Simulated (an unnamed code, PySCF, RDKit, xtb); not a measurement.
# Which structure has the formula C3H6Te?, part 2 of 2

Given the formula C3H6Te and nothing else, which arrangement of the atoms is the most stable in the gas at 298.15 K, and what are its properties?

xtb, the unnamed code and PySCF; isolated molecules.

## (11) c915a at CCSD(T)/def2-SVP

Input file input.yaml:

```yaml
crystal:
  periodic: [false, false, false]
  atoms:
    - {symbol: C, position_ang: [-0.738495, 0.742473, 1.370917]}
    - {symbol: C, position_ang: [-0.434055, -0.405794, 0.403093]}
    - {symbol: C, position_ang: [0.568383, 1.542273, 1.387461]}
    - {symbol: Te, position_ang: [1.717934, -0.219525, 0.773191]}
    - {symbol: H, position_ang: [-1.626879, 1.338729, 1.095615]}
    - {symbol: H, position_ang: [-0.920733, 0.328878, 2.375005]}
    - {symbol: H, position_ang: [-0.869050, -1.382086, 0.652264]}
    - {symbol: H, position_ang: [-0.635205, -0.162527, -0.649194]}
    - {symbol: H, position_ang: [0.860666, 1.979315, 2.350797]}
    - {symbol: H, position_ang: [0.632606, 2.301243, 0.595761]}
basis:
  gaussian:
    orbitals: def2-SVP
correlation:
  method: ccsd_t
  frozen_orbitals: {H: 0, C: 1, Te: 4}
```

Started as:

```bash
$ dft run input.yaml --threads 2 --pin off --max-ram 4350MiB --events-out events.jsonl --progress --plain --runs-dir runs
```

Output (excerpt; [...] marks lines left out):

```text
Warning: RAYON_NUM_THREADS=2 ignored (pool sized by the plan → 2); use --threads N
Functional definition: HF
  name "HF"
[...]
1086 factors; integrals over basis functions are off by at most 1.6e-3 eV
[...]
mean field -10448.17065617 eV, -383.9631895898 hartree, gradient 2.5e-6 eV, S^2 0.000000; 0 other end points of the search recorded, 0 dependent functions left out
7 core orbitals not correlated: weight in the atoms' cores, before any rotation towards them, 1.000 or more for the frozen orbitals, at most 0.000 for the correlated occupied ones
reference -10448.17065617 eV, -383.9631895898 hartree; 17, 17 occupied and 74, 74 virtual orbitals, 1086 factors
second order -14.85249335 eV of doubles, -0.00000000 eV of singles
cycle   1  -15.52928979 eV  change   -6.8e-1 eV  update   9.0e-2
[...]
cycle   8  -16.05505581 eV  change    2.1e-5 eV  update   4.1e-5
perturbative correction -0.55912566 eV, -0.0205474889 hartree
Total energy: -10464.78483763 eV, -384.5737494971 hartree
```

Run time: 3.6 s. Hardware: 2 threads of Intel Xeon Platinum 8375C at 2.90GHz (Ice Lake), shared host.

For c370a the log finds that unrestricted Hartree-Fock orbitals lie lower, a sign to watch the closed-shell reference there.

## (12) The ranking

Energies in kcal/mol from c536a; G adds the thermal terms to the CCSD(T)/def2-SVP + MP2/def2-TZVPP - MP2/def2-SVP energy. The columns left of the relaxed level are at the tight-binding geometries.

```
label          SMILES     spin  GFN2-xTB  HF/STO-3G  r2SCAN-D4/def2-SVP  PBE0-D3(BJ)/def2-SVP  HF/def2-SVP  MP2/def2-SVP  CCSD(T)/def2-SVP + MP2/def2-TZVPP - MP2/def2-SVP    G  share at equilibrium     T1
c536a  C[C@@H]1C[Te]1  singlet       0.0        0.0                 0.0                   0.0          0.0           0.0                                               0.0  0.0               100.0 %  0.010
c915a       C1C[Te]C1  singlet       1.7      -15.5                 6.9                   4.1          5.2           6.6                                               4.9  6.1               < 0.1 %  0.009
c370a      CC(C)=[Te]  singlet      12.1       14.7                 8.5                   7.2          5.2           5.5                                               7.0  6.3               < 0.1 %  0.021
```

Lowest found: c536a, `C[C@@H]1C[Te]1`, a singlet of point group C1. Bond lengths: C1–C2 1.500 Å, C2–C3 1.460 Å, C2–Te4 2.219 Å, C3–Te4 2.198 Å, C1–H5 1.099 Å, C1–H6 1.100 Å, C1–H7 1.105 Å, C2–H8 1.095 Å, C3–H9 1.093 Å, C3–H10 1.094 Å. Some angles: C1–C2–C3 120.9°, C1–C2–Te4 117.6°, C3–C2–Te4 69.9°, C2–C3–Te4 71.5°, C2–Te4–C3 38.6°, C1–C2–H8 115.5°, C3–C2–H8 115.8°, Te4–C2–H8 108.4°, C2–C1–H5 111.6°, C2–C1–H6 111.3°.

```xyz
10

C    -0.9000    0.0471    1.8961
C    -0.3240    0.4344    0.5663
C     0.9757    1.0921    0.4753
Te   -0.5787    2.5391   -0.0901
H    -1.9904   -0.0778    1.8436
H    -0.6777    0.8040    2.6625
H    -0.4646   -0.9144    2.2225
H    -0.5847   -0.2227   -0.2706
H     1.6385    0.8509   -0.3600
H     1.4803    1.3665    1.4068
```

## (13) Density, orbitals and dipole (PBE0/def2-TZVPD)

Input file input.yaml:

```yaml
crystal:
  periodic: [false, false, false]
  atoms:
    - {symbol: C, position_ang: [-0.900049, 0.047148, 1.896065]}
    - {symbol: C, position_ang: [-0.324030, 0.434371, 0.566273]}
    - {symbol: C, position_ang: [0.975733, 1.092063, 0.475297]}
    - {symbol: Te, position_ang: [-0.578718, 2.539103, -0.090103]}
    - {symbol: H, position_ang: [-1.990414, -0.077794, 1.843608]}
    - {symbol: H, position_ang: [-0.677742, 0.803996, 2.662474]}
    - {symbol: H, position_ang: [-0.464608, -0.914447, 2.222492]}
    - {symbol: H, position_ang: [-0.584719, -0.222669, -0.270647]}
    - {symbol: H, position_ang: [1.638535, 0.850853, -0.359954]}
    - {symbol: H, position_ang: [1.480307, 1.366545, 1.406763]}
basis:
  gaussian: {orbitals: def2-TZVPD}
hamiltonian: {xc: pbe0}
output: {forces: true, orbitals: {seedname: orbitals}}
```

Started as:

```bash
$ dft run input.yaml --threads 2 --pin off --max-ram 4350MiB --events-out events.jsonl --progress --plain --runs-dir runs
```

Output (excerpt; [...] marks lines left out):

```text
Warning: RAYON_NUM_THREADS=2 ignored (pool sized by the plan → 2); use --threads N
[... 2 set-up lines as earlier in the session ...]
[...]
1305 factors; their error is unknown
[...]
mean field -10499.29181941 eV, -385.8418576877 hartree, gradient 4.1e-5 eV, S^2 0.000000; 0 other end points of the search recorded, 0 dependent functions left out
[...]
reference -10499.29186008 eV, -385.8418591824 hartree; 24, 24 occupied and 200, 200 virtual orbitals, 1305 factors
[...]
Atom 5 at    -0.677742     0.803996     2.662474 Å, force    -0.047224    -0.183330    -0.195222 eV/Å
Atom 6 at    -0.464608    -0.914447     2.222492 Å, force    -0.092204     0.217520    -0.077719 eV/Å
Atom 7 at    -0.584719    -0.222669    -0.270647 Å, force     0.079982     0.228940     0.243478 eV/Å
Atom 8 at     1.638535     0.850853    -0.359954 Å, force    -0.236231     0.097736     0.247423 eV/Å
Atom 9 at     1.480307     1.366545     1.406763 Å, force    -0.188213    -0.067873    -0.289978 eV/Å
Dipole moment:     0.140676    -0.403488     0.168440 e Å
```

Run time: 5.1 s. Hardware: 2 threads of Intel Xeon Platinum 8375C at 2.90GHz (Ice Lake), shared host.

## (14) Frequencies after a tight-binding relaxation (GFN2-xTB)

Input file start.xyz:

```xyz
10
c536a
C     -0.900049     0.047148     1.896065
C     -0.324030     0.434371     0.566273
C      0.975733     1.092063     0.475297
Te    -0.578718     2.539103    -0.090103
H     -1.990414    -0.077794     1.843608
H     -0.677742     0.803996     2.662474
H     -0.464608    -0.914447     2.222492
H     -0.584719    -0.222669    -0.270647
H      1.638535     0.850853    -0.359954
H      1.480307     1.366545     1.406763
```

Started as:

```bash
$ xtb start.xyz --gfn 2 --ohess tight
```

Output (excerpt; [...] marks lines left out):

```text
[...]
         ::                     SUMMARY                     ::
         :::::::::::::::::::::::::::::::::::::::::::::::::::::
         :: total energy             -12.531626579684 Eh    ::
         :: gradient norm              0.000276389534 Eh/a0 ::
         :: HOMO-LUMO gap              3.385374257618 eV    ::
         ::.................................................::
         :: SCC energy               -12.686040292876 Eh    ::
         :: -> isotropic ES            0.001310267171 Eh    ::
         :: -> anisotropic ES          0.001198931409 Eh    ::
         :: -> anisotropic XC         -0.001704401956 Eh    ::
         :: -> dispersion             -0.005998906305 Eh    ::
         :: repulsion energy           0.154413713192 Eh    ::
         :: add. restraining           0.000000000000 Eh    ::
         :: total charge              -0.000000000000 e     ::
         :::::::::::::::::::::::::::::::::::::::::::::::::::::
[...]
          | TOTAL ENERGY              -12.531626579694 Eh   |
          | TOTAL ENTHALPY            -12.445211422956 Eh   |
          | TOTAL FREE ENERGY         -12.480677944797 Eh   |
          | GRADIENT NORM               0.000276400293 Eh/α |
[...]
```

## (15) Electronic excitations (TD-PBE0/def2-SVPD)

An in-house driver calls PySCF's response routines at TD-PBE0/def2-SVPD; it has no typed input.

Output:

```text
coarse grid: 38400 points
cycle   1  E = -383.3107232763  dE = -2.562e+01  |g| = 3.047e+00  |ddm| = 1.324e+01
cycle   2  E = -377.6166028996  dE =  5.694e+00  |g| = 4.001e+00  |ddm| = 3.910e+01
cycle   3  E = -385.0957414118  dE = -7.479e+00  |g| = 1.202e+00  |ddm| = 3.836e+01
cycle   4  E = -385.4812093961  dE = -3.855e-01  |g| = 8.578e-01  |ddm| = 3.747e+00
cycle   5  E = -385.6797198338  dE = -1.985e-01  |g| = 3.328e-01  |ddm| = 2.555e+00
cycle   6  E = -385.7091566223  dE = -2.944e-02  |g| = 7.104e-02  |ddm| = 1.268e+00
cycle   7  E = -385.7105101644  dE = -1.354e-03  |g| = 2.501e-02  |ddm| = 1.588e-01
cycle   8  E = -385.7106743562  dE = -1.642e-04  |g| = 2.998e-03  |ddm| = 4.046e-02
cycle   9  E = -385.7106772964  dE = -2.940e-06  |g| = 6.515e-04  |ddm| = 1.139e-02
final grid: 79904 points
cycle  10  E = -385.7106714610  dE = -4.972e-08  |g| = 6.732e-04  |ddm| = 9.582e-03
cycle  11  E = -385.7106712412  dE =  2.197e-07  |g| = 1.061e-03  |ddm| = 4.458e-03
cycle  12  E = -385.7106716129  dE = -3.717e-07  |g| = 2.282e-04  |ddm| = 2.972e-03
cycle  13  E = -385.7106716285  dE = -1.556e-08  |g| = 1.804e-05  |ddm| = 5.498e-04
cycle  14  E = -385.7106716286  dE = -9.709e-11  |g| = 3.404e-06  |ddm| = 4.633e-05
converged SCF energy = -385.7106716286

Static polarisability (au): isotropic 80.847, principal 68.225 73.433 100.883

Singlet excitations
state   eV       nm        f      main configurations
  1   3.2902    376.8   0.00008   H->L 0.99
  2   3.9824    311.3   0.00141   H->L+1 0.98
  3   5.1896    238.9   0.01694   H-1->L+1 0.89
  4   5.2925    234.3   0.08427   H->L+2 0.92
  5   5.3817    230.4   0.15801   H-1->L 0.75
  6   5.6699    218.7   0.03233   H->L+3 0.91
  7   5.8549    211.8   0.00051   H->L+4 0.89
  8   6.0930    203.5   0.02917   H->L+5 0.93

Triplet excitations (Tamm-Dancoff, eV): 2.9451 3.2830 3.7050
```

The roots found:

```
excited state  energy (eV)  strength
            1        3.290    0.0001
            2        3.982    0.0014
            3        5.190    0.0169
            4        5.293    0.0843
            5        5.382    0.1580
            6        5.670    0.0323
            7        5.855    0.0005
            8        6.093    0.0292
```

## (16) The cation at the same geometry (PBE0/def2-TZVPD)

input.yaml: that of step 13 with these lines changed.

```diff
@@ -14,4 +14,9 @@
 basis:
-  gaussian: {orbitals: def2-TZVPD}
-hamiltonian: {xc: pbe0}
-output: {forces: true, orbitals: {seedname: orbitals}}
+  gaussian:
+    orbitals: def2-TZVPD
+hamiltonian:
+  xc: pbe0
+magnetization:
+  spin_polarized: true
+  initial_magnetization: 1
+total_charge: 1
```

Started as:

```bash
$ dft run input.yaml --threads 2 --pin off --max-ram 4350MiB --events-out events.jsonl --progress --plain --runs-dir runs
```

Output (excerpt; [...] marks lines left out):

```text
Warning: RAYON_NUM_THREADS=2 ignored (pool sized by the plan → 2); use --threads N
[... 2 set-up lines as earlier in the session ...]
[...]
1305 factors; their error is unknown
[...]
mean field -10491.56094474 eV, -385.5577532837 hartree, gradient 2.6e-5 eV, S^2 0.756984; 2 other end points of the search recorded, 0 dependent functions left out
reference -10491.56097505 eV, -385.5577543977 hartree; 24, 23 occupied and 200, 201 virtual orbitals, 1305 factors
Total energy: -10491.56097505 eV, -385.5577543977 hartree
```

It took 8.1 s on 2 threads of Intel Xeon Platinum 8375C at 2.90GHz (Ice Lake), shared host; peak memory 0.74 GiB.

Difference from the parent: 7.73 eV.

## (17) The anion at the same geometry (PBE0/def2-TZVPD)

input.yaml: that of step 16 with these lines changed.

```diff
@@ -14,9 +14,6 @@
 basis:
-  gaussian:
-    orbitals: def2-TZVPD
-hamiltonian:
-  xc: pbe0
-magnetization:
-  spin_polarized: true
-  initial_magnetization: 1
-total_charge: 1
+  gaussian: {orbitals: def2-TZVPD}
+total_charge: -1
+magnetization: {spin_polarized: true, initial_magnetization: 1}
+hamiltonian: {xc: pbe0}
+scf: {lower_state_search: off}
```

Started as:

```bash
$ dft run input.yaml --threads 2 --pin off --max-ram 4350MiB --events-out events.jsonl --progress --plain --runs-dir runs
```

Output (excerpt; [...] marks lines left out):

```text
Warning: RAYON_NUM_THREADS=2 ignored (pool sized by the plan → 2); use --threads N
[... 2 set-up lines as earlier in the session ...]
[...]
1305 factors; their error is unknown
[...]
mean field -10498.85727488 eV, -385.8258884708 hartree, gradient 8.8e-6 eV, S^2 0.755703; 0 other end points of the search recorded, 0 dependent functions left out
reference -10498.85731946 eV, -385.8258901090 hartree; 25, 24 occupied and 199, 200 virtual orbitals, 1305 factors
Total energy: -10498.85731946 eV, -385.8258901090 hartree
Checks for a lower state left out: stability, starts, cluster_reference, orbital_swaps, neighbouring_geometries, increment
```

Run time: 6.6 s. Hardware: 2 threads of Intel Xeon Platinum 8375C at 2.90GHz (Ice Lake), shared host; peak memory 0.68 GiB.

Parent less the species with the added electron: -0.43 eV. The extra electron isn't bound at this geometry, so the number measures the basis, not the molecule.

## (18) The triplet at the same geometry (PBE0/def2-TZVPD)

input.yaml: that of step 17 with these lines changed.

```diff
@@ -1 +1,4 @@
+basis:
+  gaussian:
+    orbitals: def2-TZVPD
 crystal:
@@ -13,7 +16,6 @@
     - {symbol: H, position_ang: [1.480307, 1.366545, 1.406763]}
-basis:
-  gaussian: {orbitals: def2-TZVPD}
-total_charge: -1
-magnetization: {spin_polarized: true, initial_magnetization: 1}
-hamiltonian: {xc: pbe0}
-scf: {lower_state_search: off}
+magnetization:
+  spin_polarized: true
+  initial_magnetization: 2
+hamiltonian:
+  xc: pbe0
```

Started as:

```bash
$ dft run input.yaml --threads 2 --pin off --max-ram 4350MiB --events-out events.jsonl --progress --plain --runs-dir runs
```

Output (excerpt; [...] marks lines left out):

```text
Warning: RAYON_NUM_THREADS=2 ignored (pool sized by the plan → 2); use --threads N
[... 2 set-up lines as earlier in the session ...]
[...]
1305 factors; their error is unknown
[...]
mean field -10496.31862999 eV, -385.7325949918 hartree, gradient 4.4e-6 eV, S^2 2.011281; 4 other end points of the search recorded, 0 dependent functions left out
reference -10496.31869285 eV, -385.7325973020 hartree; 25, 23 occupied and 199, 201 virtual orbitals, 1305 factors
Total energy: -10496.31869285 eV, -385.7325973020 hartree
```

Run time: 19 s. Hardware: 2 threads of Intel Xeon Platinum 8375C at 2.90GHz (Ice Lake), shared host; peak memory 1 GiB.

It lies 2.97 eV above the singlet.

## (19) Outcome

The summary covers parts 1 to 2.

```
                                                       quantity                                                                     value
                                         lowest structure found                                               C[C@@H]1C[Te]1, singlet, C1
                                                  next finalist                              C1C[Te]C1, singlet, 6.1 kcal/mol higher in G
                      share at equilibrium, among the finalists                                                                   100.0 %
                                                         funnel  71 starts, 58 minima at GFN2-xTB, 16 screening runs, 6 relaxed, 3 ranked
harmonic wavenumbers, lowest and highest (PBE0-D3(BJ)/def2-SVP)                                                         227 and 3264 cm⁻¹
                            rotational constants, same geometry                                             0.3292, 0.08264, 0.07141 cm⁻¹
                                dipole moment (PBE0/def2-TZVPD)                                                                    2.21 D
                                  HOMO energy (PBE0/def2-TZVPD)                                                                  -5.72 eV
                                  LUMO energy (PBE0/def2-TZVPD)                                                                  -0.98 eV
                                HOMO–LUMO gap (PBE0/def2-TZVPD)                                                                   4.75 eV
                          lowest excitation (TD-PBE0/def2-SVPD)                                                       3.29 eV (f = 0.000)
                   strongest of the states computed, same level                                                       5.38 eV (f = 0.158)
            lowest triplet excitation, same level, Tamm-Dancoff                                                                   2.95 eV
                                     vertical ionisation energy                                                                   7.73 eV
                                     vertical electron affinity                        -0.43 eV (unbound: the value depends on the basis)
                                  vertical triplet less singlet                                                                  +2.97 eV
```

**Reading.** `C[C@@H]1C[Te]1` comes out lowest. Among the finalists first place is clear (6.1 kcal/mol); structures outside the list aren't covered. GFN2-xTB, r2SCAN-D4/def2-SVP, PBE0-D3(BJ)/def2-SVP, HF/def2-SVP and MP2/def2-SVP already put its bonding pattern lowest among the structures in one piece; HF/STO-3G favours the singlet C1C[Te]C1. A large T1 diagnostic among the finalists warns that one reference determinant may not suffice. It concerns: the finalist CC(C)=[Te] (singlet). Spin-orbit coupling, which matters for elements this heavy, is left out. 2 minima inside the window were never screened. Lowest found is not proven lowest: the search is finite, and each finalist counts with one conformer. Patterns outside the rules of the enumeration were met only by chance.
